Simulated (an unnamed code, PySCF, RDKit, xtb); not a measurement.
# C2H5MgSi+: from the formula to a structure, part 2 of 3

Task: start from the formula C2H5MgSi+ (charge +1), draw up candidate structures, narrow them down in stages, and characterise the one that lies lowest at 298.15 K.

xtb, the unnamed code and PySCF; isolated molecules.

## Step 6: Ranking at PBE0-D3(BJ)/def2-SVP

```
 label     spin  r2SCAN-D4/def2-SVP (kcal/mol)  PBE0-D3(BJ)/def2-SVP, relaxed (kcal/mol)  time                                  note
 c570a  singlet                            0.0                                       0.0  14 s                                      
 c302a  singlet                           10.6                                       6.4  25 s                                      
 c089a  singlet                           14.0                                      15.3  18 s                                      
 c610a  singlet                           13.1                                      17.5  12 s                                      
 c535a  singlet                           18.4                                      18.0  24 s                                      
c610at  triplet                           19.1                                      19.6  53 s  rearranged to [CH2][CH][SiH2].[Mg] ‡
```

‡ marks the bonded skeleton alone, with all bonds drawn single: no Lewis structure was assigned that passes a check against the bond lengths.

c570a: Bond lengths: C1–C2 1.336 Å, C1–Si4 1.857 Å, Mg3–Si4 2.627 Å, C1–H5 1.101 Å, C2–H6 1.095 Å, C2–H7 1.099 Å, Si4–H8 1.490 Å, Si4–H9 1.490 Å. Some angles: C2–C1–Si4 127.7°, C1–Si4–Mg3 104.4°, C1–C2–H6 122.0°, C1–C2–H7 122.8°, C2–C1–H5 117.8°, Si4–C1–H5 114.5°, C1–Si4–H8 115.6°, C1–Si4–H9 115.6°, Mg3–Si4–H8 104.1°, Mg3–Si4–H9 104.2°.

c302a: Bond lengths: C1–Mg3 2.252 Å, C1–Si4 1.811 Å, C2–Si4 1.860 Å, Mg3–Si4 2.470 Å, C1–H5 1.112 Å, C1–H6 1.101 Å, C2–H7 1.100 Å, C2–H8 1.102 Å, C2–H9 1.104 Å. Some angles: C1–Mg3–Si4 44.8°, Mg3–C1–Si4 74.0°, C1–Si4–C2 116.2°, C1–Si4–Mg3 61.2°, C2–Si4–Mg3 134.8°, Mg3–C1–H5 80.6°, Mg3–C1–H6 141.7°, Si4–C1–H5 116.0°, Si4–C1–H6 126.2°, Si4–C2–H7 111.6°.

c089a: Bond lengths: C1–C2 1.490 Å, C2–Si4 1.819 Å, Mg3–Si4 2.461 Å, C1–H5 1.104 Å, C1–H6 1.104 Å, C1–H7 1.099 Å, C2–H8 1.113 Å, Si4–H9 1.503 Å. Some angles: C1–C2–Si4 128.6°, C2–Si4–Mg3 67.8°, C1–C2–H8 112.5°, Si4–C2–H8 114.9°, C2–C1–H5 110.3°, C2–C1–H6 111.1°, C2–C1–H7 112.4°, C2–Si4–H9 108.0°, Mg3–Si4–H9 121.1°, H5–C1–H6 105.5°.

c610a: Bond lengths: C1–C2 1.422 Å, C1–Mg3 2.313 Å, C2–Si4 1.755 Å, Si4–H5 1.481 Å, C1–H6 1.099 Å, C1–H7 1.099 Å, C2–H8 1.098 Å, Si4–H9 1.477 Å. Some angles: C1–C2–Si4 126.8°, C2–C1–Mg3 114.6°, C1–C2–H8 117.0°, Si4–C2–H8 115.9°, C2–C1–H6 116.9°, C2–C1–H7 118.7°, Mg3–C1–H6 91.6°, Mg3–C1–H7 97.0°, C2–Si4–H5 120.7°, C2–Si4–H9 120.1°.

## Step 7: Vibrations and thermal terms

The lowest few in one piece go on as finalists (c610a, c535a, c610at drop out). Harmonic vibrations at PBE0-D3(BJ)/def2-SVP test each finalist and give the zero-point energy and the thermal terms. The first, c570a:

Input file input.yaml:

```yaml
crystal:
  periodic: [false, false, false]
  atoms:
    - symbol: C
      position_ang: [-1.484390, -0.043884, 0.372438]
    - symbol: C
      position_ang: [-0.754135, -0.601534, 1.342139]
    - symbol: Mg
      position_ang: [-3.663291, 0.711668, 3.104280]
    - symbol: Si
      position_ang: [-3.110187, 0.838320, 0.538882]
    - symbol: H
      position_ang: [-1.098975, -0.100006, -0.657483]
    - symbol: H
      position_ang: [0.198272, -1.100881, 1.136861]
    - symbol: H
      position_ang: [-1.061171, -0.593601, 2.397719]
    - symbol: H
      position_ang: [-4.272219, 0.174490, -0.117167]
    - symbol: H
      position_ang: [-3.084300, 2.298706, 0.242433]
basis:
  gaussian:
    orbitals: def2-SVP
total_charge: 1
hamiltonian:
  xc: pbe0
  dispersion: d3bj
scf:
  lower_state_search: off
phonons: {}
```

Launch:

```bash
$ dft run input.yaml --threads 2 --pin off --max-ram 4350MiB --events-out events.jsonl --progress --plain --runs-dir runs
```

Log (excerpt; [...] marks lines left out):

```text
Warning: RAYON_NUM_THREADS=2 ignored (pool sized by the plan → 2); use --threads N
Functional definition: PBE0
  name "PBE0"
[...]
932 factors; integrals over basis functions are off by at most 3.7e-4 eV
[...]
mean field -15454.65888257 eV, -567.9482383903 hartree, gradient 2.5e-6 eV, S^2 0.000000; 0 other end points of the search recorded, 0 dependent functions left out
[...]
reference -15454.65891479 eV, -567.9482395746 hartree; 21, 21 occupied and 68, 68 virtual orbitals, 932 factors
[...]
WARN: phonons: modes at or below zero, which the zero-point energy, F, S and C_V leave out: 1, the lowest at -40.22 cm⁻¹. A minimum has none, and a first-order saddle one
[...]
Atom 7 at    -4.272219     0.174490    -0.117167 Å, force    -0.000039     0.000069    -0.000784 eV/Å
Atom 8 at    -3.084300     2.298706     0.242433 Å, force    -0.000633     0.001408    -0.000461 eV/Å
Dipole moment:    -0.703630     0.155714     1.385445 e Å
Vibrations: -40.22 81.66 287.30 331.90 354.21 462.76 645.57 701.45 702.06 919.88 983.46 991.56 1003.16 1247.59 1412.37 1686.85 2246.14 2263.74 3116.31 3137.49 3239.32 cm⁻¹, zero-point energy 1.600312 eV
Checks for a lower state left out: stability, starts, cluster_reference, orbital_swaps, neighbouring_geometries, increment
```

Run time: 66 s. Hardware: 2 threads of Arm Neoverse V2, shared host.

## Step 8: c570a is a saddle point: moving off it

The lowest mode of c570a is imaginary, 40i cm⁻¹. The structure is pushed 0.25 Å along it and relaxed again.

Input file input.yaml:

```yaml
basis:
  gaussian:
    orbitals: def2-SVP
crystal:
  periodic: [false, false, false]
  atoms:
    - {symbol: C, position_ang: [-1.453432, 0.027384, 0.380183]}
    - {symbol: C, position_ang: [-0.783747, -0.647716, 1.342685]}
    - {symbol: Mg, position_ang: [-3.656961, 0.723211, 3.113934]}
    - {symbol: Si, position_ang: [-3.123871, 0.820145, 0.529917]}
    - {symbol: H, position_ang: [-0.969446, 0.116853, -0.617279]}
    - {symbol: H, position_ang: [0.200035, -1.095585, 1.122633]}
    - {symbol: H, position_ang: [-1.168540, -0.796095, 2.372716]}
    - {symbol: H, position_ang: [-4.253776, 0.086747, -0.109066]}
    - {symbol: H, position_ang: [-3.158401, 2.266890, 0.207877]}
total_charge: 1
hamiltonian:
  xc: {name: PBE0}
  dispersion: d3bj
relax:
  f_tol: 0.003
scf:
  lower_state_search: "off"
```

Launch:

```bash
$ dft run input.yaml --threads 2 --pin off --max-ram 4350MiB --events-out events.jsonl --progress --plain --runs-dir runs
```

Log (excerpt; [...] marks lines left out):

```text
Warning: RAYON_NUM_THREADS=2 ignored (pool sized by the plan → 2); use --threads N
[...]
[... 2 set-up lines as earlier in the session ...]
[...]
936 factors; integrals over basis functions are off by at most 2.7e-4 eV
[...]
mean field -15454.64213152 eV, -567.9476228006 hartree, gradient 4.6e-6 eV, S^2 0.000000; 0 other end points of the search recorded, 0 dependent functions left out
[...]
Atom 5 at     0.192045    -1.197834     0.967662 Å, force    -0.000001    -0.000591     0.000038 eV/Å
Atom 6 at    -1.558961    -1.767208     1.229084 Å, force     0.000631     0.000624    -0.000116 eV/Å
Atom 7 at    -4.017118    -0.445101     0.758022 Å, force     0.000095     0.001000    -0.000537 eV/Å
Atom 8 at    -3.509569     1.736571    -0.350091 Å, force     0.000193    -0.000573    -0.000249 eV/Å
Dipole moment:    -0.594562     0.835523     1.179990 e Å
Checks for a lower state left out: stability, starts, cluster_reference, orbital_swaps, neighbouring_geometries, increment
```

Wall time 35 s (2 threads of Arm Neoverse V2, shared host).

The energy changes by -3.27 kcal/mol.

## Step 9: Thermal terms of the finalists

At 298.15 K and 1 atm, ideal gas, rigid rotor and harmonic oscillator:

```
label                 SMILES     spin  point group  lowest mode (cm⁻¹)  zero-point (kcal/mol)  G − E (kcal/mol)
c570a  [CH2][CH][SiH2][Mg] ‡  singlet           C1                  80                   37.4              18.0
c302a      C[Si+]1[CH2][Mg]1  singlet           C1                  63                   38.8              19.3
c089a    C[C@@H]1[Mg][SiH+]1  singlet           C1                  92                   38.5              19.4
```

Chiral structures get −RT ln 2 for their mirror image.

‡ marks the bonded skeleton alone, with all bonds drawn single: no Lewis structure was assigned that passes a check against the bond lengths.

## Step 10: Last filter: a higher level

Single points at CCSD(T)/def2-TZVP on the refined geometries decide the order.

c570a, CCSD(T)/def2-TZVP:

Input file input.yaml:

```yaml
crystal:
  periodic: [false, false, false]
  atoms:
    - {symbol: C, position_ang: [-1.304474, 0.295224, 0.709612]}
    - {symbol: C, position_ang: [-0.873869, -0.946659, 0.987684]}
    - {symbol: Mg, position_ang: [-3.625979, 2.028426, 2.913791]}
    - {symbol: Si, position_ang: [-3.097396, 0.721276, 0.656763]}
    - {symbol: H, position_ang: [-0.572818, 1.077140, 0.471073]}
    - {symbol: H, position_ang: [0.192045, -1.197834, 0.967662]}
    - {symbol: H, position_ang: [-1.558961, -1.767208, 1.229084]}
    - {symbol: H, position_ang: [-4.017118, -0.445101, 0.758022]}
    - {symbol: H, position_ang: [-3.509569, 1.736571, -0.350091]}
basis:
  gaussian: {orbitals: def2-TZVP}
total_charge: 1
correlation: {method: ccsd_t, frozen_orbitals: {Mg: 1, H: 0, C: 1, Si: 5}}
```

Launch:

```bash
$ dft run input.yaml --threads 2 --pin off --max-ram 4350MiB --events-out events.jsonl --progress --plain --runs-dir runs
```

Log (excerpt; [...] marks lines left out):

```text
Warning: RAYON_NUM_THREADS=2 ignored (pool sized by the plan → 2); use --threads N
Functional definition: HF
  name "HF"
[...]
1141 factors; integrals over basis functions are off by at most 1.3e-3 eV
[...]
mean field -15427.80267923 eV, -566.9612911213 hartree, gradient 7.1e-6 eV, S^2 0.000000; 0 other end points of the search recorded, 0 dependent functions left out; unrestricted orbitals would lower it
8 core orbitals not correlated: weight in the atoms' cores, before any rotation towards them, 1.000 or more for the frozen orbitals, at most 0.000 for the correlated occupied ones
reference -15427.80267923 eV, -566.9612911213 hartree; 13, 13 occupied and 140, 140 virtual orbitals, 1141 factors
second order -16.58154061 eV of doubles, -0.00000000 eV of singles
cycle   1  -17.34466565 eV  change   -7.6e-1 eV  update   9.4e-2
[...]
cycle  10  -17.88136177 eV  change    1.2e-5 eV  update   1.4e-5
perturbative correction -0.65288614 eV, -0.0239931231 hartree
Total energy: -15446.33692713 eV, -567.6424121690 hartree
```

It took 39 s on 2 threads of Arm Neoverse V2, shared host; peak memory 1.3 GiB.

## Step 11: c302a at CCSD(T)/def2-TZVP

Input file input.yaml:

```yaml
crystal:
  periodic: [false, false, false]
  atoms:
    - {symbol: C, position_ang: [-0.794949, 0.692914, 1.274778]}
    - {symbol: C, position_ang: [-2.626099, 1.283803, -1.176108]}
    - {symbol: Mg, position_ang: [-2.491044, 0.364749, 2.718821]}
    - {symbol: Si, position_ang: [-2.215577, 0.189362, 0.270372]}
    - {symbol: H, position_ang: [-0.342078, -0.099268, 1.910842]}
    - {symbol: H, position_ang: [-0.029634, 1.432974, 0.994116]}
    - {symbol: H, position_ang: [-3.287667, 0.775956, -1.893211]}
    - {symbol: H, position_ang: [-1.702813, 1.599587, -1.688904]}
    - {symbol: H, position_ang: [-3.152155, 2.184845, -0.815041]}
basis:
  gaussian:
    orbitals: def2-TZVP
total_charge: 1
correlation:
  method: ccsd_t
  frozen_orbitals: {Mg: 1, H: 0, C: 1, Si: 5}
```

Launch:

```bash
$ dft run input.yaml --threads 2 --pin off --max-ram 4350MiB --events-out events.jsonl --progress --plain --runs-dir runs
```

Log (excerpt; [...] marks lines left out):

```text
Warning: RAYON_NUM_THREADS=2 ignored (pool sized by the plan → 2); use --threads N
[... 2 set-up lines as earlier in the session ...]
[...]
1141 factors; integrals over basis functions are off by at most 9.8e-4 eV
[...]
mean field -15426.99700731 eV, -566.9316832244 hartree, gradient 1.8e-6 eV, S^2 0.000000; 0 other end points of the search recorded, 0 dependent functions left out; unrestricted orbitals would lower it
8 core orbitals not correlated: weight in the atoms' cores, before any rotation towards them, 1.000 or more for the frozen orbitals, at most 0.000 for the correlated occupied ones
reference -15426.99700731 eV, -566.9316832244 hartree; 13, 13 occupied and 140, 140 virtual orbitals, 1141 factors
second order -17.12876804 eV of doubles, -0.00000000 eV of singles
cycle   1  -17.75555395 eV  change   -6.3e-1 eV  update   9.6e-2
[...]
cycle  13  -18.25422522 eV  change   -1.2e-5 eV  update   7.9e-6
perturbative correction -0.72061435 eV, -0.0264820889 hartree
Total energy: -15445.97184687 eV, -567.6289957168 hartree
```

It took 43 s on 2 threads of Arm Neoverse V2, shared host; peak memory 1.3 GiB.

For c570a, c302a, c089a the log finds that unrestricted Hartree-Fock orbitals lie lower, a sign to watch the closed-shell reference there.

## Step 12: The ranking

Energies in kcal/mol from c570a; G adds the thermal terms to the CCSD(T)/def2-TZVP energy. The columns left of the relaxed level are at the tight-binding geometries.

```
label                 SMILES     spin  GFN2-xTB  HF/STO-3G  r2SCAN-D4/def2-SVP  PBE0-D3(BJ)/def2-SVP  HF/def2-TZVP  MP2/def2-TZVP  CCSD(T)/def2-TZVP     G  share at equilibrium     T1
c570a  [CH2][CH][SiH2][Mg] ‡  singlet       0.0        0.0                 0.0                   0.0           0.0            0.0                0.0   0.0               100.0 %  0.011
c302a      C[Si+]1[CH2][Mg]1  singlet      17.8       11.6                10.6                   9.7          18.6            6.0                8.4   9.7               < 0.1 %  0.015
c089a    C[C@@H]1[Mg][SiH+]1  singlet      15.4       25.6                14.0                  18.6          30.2           18.1               19.7  21.1               < 0.1 %  0.016
```

‡ marks the bonded skeleton alone, with all bonds drawn single: no Lewis structure was assigned that passes a check against the bond lengths.

Lowest found: c570a, `[CH2][CH][SiH2][Mg]` ‡, a singlet of point group C1. Bond lengths: C1–C2 1.344 Å, C1–Si4 1.844 Å, Mg3–Si4 2.661 Å, C1–H5 1.097 Å, C2–H6 1.095 Å, C2–H7 1.096 Å, Si4–H8 1.489 Å, Si4–H9 1.488 Å. Some angles: C2–C1–Si4 122.1°, C1–Si4–Mg3 106.4°, C1–C2–H6 121.3°, C1–C2–H7 122.5°, C2–C1–H5 119.3°, Si4–C1–H5 118.5°, C1–Si4–H8 114.7°, C1–Si4–H9 116.5°, Mg3–Si4–H8 101.8°, Mg3–Si4–H9 100.6°.

```xyz
9

C    -1.3045    0.2952    0.7096
C    -0.8739   -0.9467    0.9877
Mg   -3.6260    2.0284    2.9138
Si   -3.0974    0.7213    0.6568
H    -0.5728    1.0771    0.4711
H     0.1920   -1.1978    0.9677
H    -1.5590   -1.7672    1.2291
H    -4.0171   -0.4451    0.7580
H    -3.5096    1.7366   -0.3501
```

‡ marks the bonded skeleton alone, with all bonds drawn single: no Lewis structure was assigned that passes a check against the bond lengths.

## Step 13: Density, orbitals and dipole (PBE0/def2-TZVPD)

Input file input.yaml:

```yaml
crystal:
  periodic: [false, false, false]
  atoms:
    - {symbol: C, position_ang: [-1.304474, 0.295224, 0.709612]}
    - {symbol: C, position_ang: [-0.873869, -0.946659, 0.987684]}
    - {symbol: Mg, position_ang: [-3.625979, 2.028426, 2.913791]}
    - {symbol: Si, position_ang: [-3.097396, 0.721276, 0.656763]}
    - {symbol: H, position_ang: [-0.572818, 1.077140, 0.471073]}
    - {symbol: H, position_ang: [0.192045, -1.197834, 0.967662]}
    - {symbol: H, position_ang: [-1.558961, -1.767208, 1.229084]}
    - {symbol: H, position_ang: [-4.017118, -0.445101, 0.758022]}
    - {symbol: H, position_ang: [-3.509569, 1.736571, -0.350091]}
basis:
  gaussian:
    orbitals: def2-TZVPD
hamiltonian:
  xc: {name: PBE0}
output:
  forces: true
  orbitals: {seedname: orbitals}
total_charge: 1
```

Launch:

```bash
$ dft run input.yaml --threads 2 --pin off --max-ram 4350MiB --events-out events.jsonl --progress --plain --runs-dir runs
```

Log (excerpt; [...] marks lines left out):

```text
Warning: RAYON_NUM_THREADS=2 ignored (pool sized by the plan → 2); use --threads N
[... 2 set-up lines as earlier in the session ...]
[...]
1207 factors; their error is unknown
[...]
mean field -15461.82766040 eV, -568.2116861164 hartree, gradient 3.6e-5 eV, S^2 0.000000; 0 other end points of the search recorded, 0 dependent functions left out
[...]
reference -15461.82770634 eV, -568.2116878049 hartree; 21, 21 occupied and 176, 176 virtual orbitals, 1207 factors
[...]
Atom 4 at    -0.572818     1.077140     0.471073 Å, force    -0.201703    -0.233399     0.072547 eV/Å
Atom 5 at     0.192045    -1.197834     0.967662 Å, force    -0.320082     0.071230     0.009681 eV/Å
Atom 6 at    -1.558961    -1.767208     1.229084 Å, force     0.198637     0.255611    -0.077754 eV/Å
Atom 7 at    -4.017118    -0.445101     0.758022 Å, force     0.080757     0.104196    -0.017007 eV/Å
Atom 8 at    -3.509569     1.736571    -0.350091 Å, force     0.036592    -0.093323     0.078579 eV/Å
Dipole moment:    -0.576857     0.824382     1.145745 e Å
```

Run time: 5.7 s. Hardware: 2 threads of Arm Neoverse V2, shared host.

## Step 14: Frequencies after a tight-binding relaxation (GFN2-xTB)

Input file start.xyz:

```xyz
9
c570a
C     -1.304474     0.295224     0.709612
C     -0.873869    -0.946659     0.987684
Mg    -3.625979     2.028426     2.913791
Si    -3.097396     0.721276     0.656763
H     -0.572818     1.077140     0.471073
H      0.192045    -1.197834     0.967662
H     -1.558961    -1.767208     1.229084
H     -4.017118    -0.445101     0.758022
H     -3.509569     1.736571    -0.350091
```

Launch:

```bash
$ xtb start.xyz --gfn 2 --ohess tight --chrg 1
```

Log (excerpt; [...] marks lines left out):

```text
[...]
         ::                     SUMMARY                     ::
         :::::::::::::::::::::::::::::::::::::::::::::::::::::
         :: total energy              -8.644085768036 Eh    ::
         :: gradient norm              0.000205848157 Eh/a0 ::
         :: HOMO-LUMO gap              2.556922514947 eV    ::
         ::.................................................::
         :: SCC energy                -8.777456310269 Eh    ::
         :: -> isotropic ES            0.108948814749 Eh    ::
         :: -> anisotropic ES         -0.011766443697 Eh    ::
         :: -> anisotropic XC          0.006314565718 Eh    ::
         :: -> dispersion             -0.005212604162 Eh    ::
         :: repulsion energy           0.133370542234 Eh    ::
         :: add. restraining           0.000000000000 Eh    ::
         :: total charge               1.000000000000 e     ::
         :::::::::::::::::::::::::::::::::::::::::::::::::::::
[...]
          | TOTAL ENERGY               -8.644085768104 Eh   |
          | TOTAL ENTHALPY             -8.582193168658 Eh   |
          | TOTAL FREE ENERGY          -8.618403339429 Eh   |
          | GRADIENT NORM               0.000205771457 Eh/α |
[...]
```

[end of part 2 of 3]
